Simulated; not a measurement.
# Sc3InC: a trial structure relaxed, part 3 of 3

Where does Sc3InC go from the start given, lithium niobate type (R3c, No. 161)?

DFT PBE, scalar-relativistic, plane waves, PAW. Earlier steps stand in the parts before.

### Step 4. Relaxing cell and atoms

Contents of input.yaml:

```yaml
crystal:
  lattice:
    - [4.5523489466, 0.0, 0.0]
    - [0.0, 4.5523489466, 0.0]
    - [0.0, 0.0, 4.5523489466]
  atoms:
    - { symbol: Sc, position: [0.5, 0.5, 0.0] }
    - { symbol: Sc, position: [0.0, 0.5, 0.5] }
    - { symbol: Sc, position: [0.5, 0.0, 0.5] }
    - { symbol: In, position: [0.0, 0.0, 0.0] }
    - { symbol: C, position: [0.5, 0.5, 0.5] }
basis:
  ecutwfc: 420
kpoints:
  mp_grid: { grid: [8, 8, 8] }
hamiltonian:
  xc: pbe
scf:
  occupations: { method: gaussian, width: 0.1 }
output:
  forces: true
  stress: true
  eigenvalues: true
relax:
  adjacent_minimum: "off"
  f_tol: 0.01
  max_steps: 80
  cell: { stress_tol: 0.05 }
```

The run is started by

```console
> dft run input.yaml --threads 1 --pin off --max-ram 2560MiB --backend cpu --events-out ev --progress --plain --runs-dir out
```

Log, cut to the lines that bear on the results:

```text
Warning: RAYON_NUM_THREADS=1 ignored (pool sized by the plan → 1); use --threads N
[...]
Pseudopotentials: kind: paw
Pseudopotential: Sc, paw, valence charge 11, recommended cutoff 420 eV (normal), Sc.paw
Pseudopotential: In, paw, valence charge 13, recommended cutoff 420 eV (normal), In.paw
Pseudopotential: C, paw, valence charge 4, recommended cutoff 420 eV (normal), C.paw
Functional definition: PBE
[...]
Crystal: 5 atoms, lattice volume = 94.342 Å³
[...]
  cell:  # Å, volume = 94.3423 Å³
    - [4.5523489466, 0.0, 0.0]
    - [0.0, 4.5523489466, 0.0]
    - [0.0, 0.0, 4.5523489466]
  atoms:
    - { symbol: Sc, position: [0.49999999999999994, 0.49999999999999994, 0.0] }
    - { symbol: Sc, position: [0.0, 0.49999999999999994, 0.49999999999999994] }
    - { symbol: Sc, position: [0.49999999999999994, 0.0, 0.49999999999999994] }
    - { symbol: In, position: [0.0, 0.0, 0.0] }
    - { symbol: C, position: [0.49999999999999994, 0.49999999999999994, 0.49999999999999994] }
```

It took 21 s on 1 thread of Arm Neoverse N1, shared host; peak memory 0.41 GiB.

The steps of the relaxation:

```csv
step,E - E(step 1) (eV/cell),largest force component (eV/Å),pressure (GPa),volume (Å³)
1,0.0000,0.0000,0.04,94.34
2,0.0000,0.0000,0.04,94.34
```

Step 1 is the start. Step 2 repeats the geometry before it on a plane-wave basis chosen anew for that cell, so its energy need not be comparable with the rows above.

|  | before | after | change |
| --- | --- | --- | --- |
| a (Å) | 4.552 | 4.552 | 0.0 % |
| b (Å) | 4.552 | 4.552 | 0.0 % |
| c (Å) | 4.552 | 4.552 | 0.0 % |
| volume (Å³/atom) | 18.87 | 18.87 | 0.0 % |
| shortest distance (Å) | 2.276 | 2.276 | 0.0 % |
| space group (0.01 Å) | Pm-3m | Pm-3m | same |

Forces and stress were held to the start's 48 operations: a distortion of lower symmetry was not tested.

### Step 5. Results

What follows sums up all 3 parts. Changes of volume or cell count from the first structure of part 1.

Formation energies count from the elements, computed with the same settings in runs not shown here.

```
                          quantity                                                                      value
                              cell  a = 4.552 Å, b = 4.552 Å, c = 4.552 Å, α = 90.00°, β = 90.00°, γ = 90.00°
                       space group                                                            Pm-3m (No. 221)
                            volume                                                              18.87 Å³/atom
                   gap on the mesh                                                               none (metal)
formation energy from the elements                                                             -0.680 eV/atom
```

In words: The structure ended in another space group than at the start: R3c to Pm-3m. With -0.68 eV/atom it lies under the elements, which doesn't yet make it stable against other compounds of them.

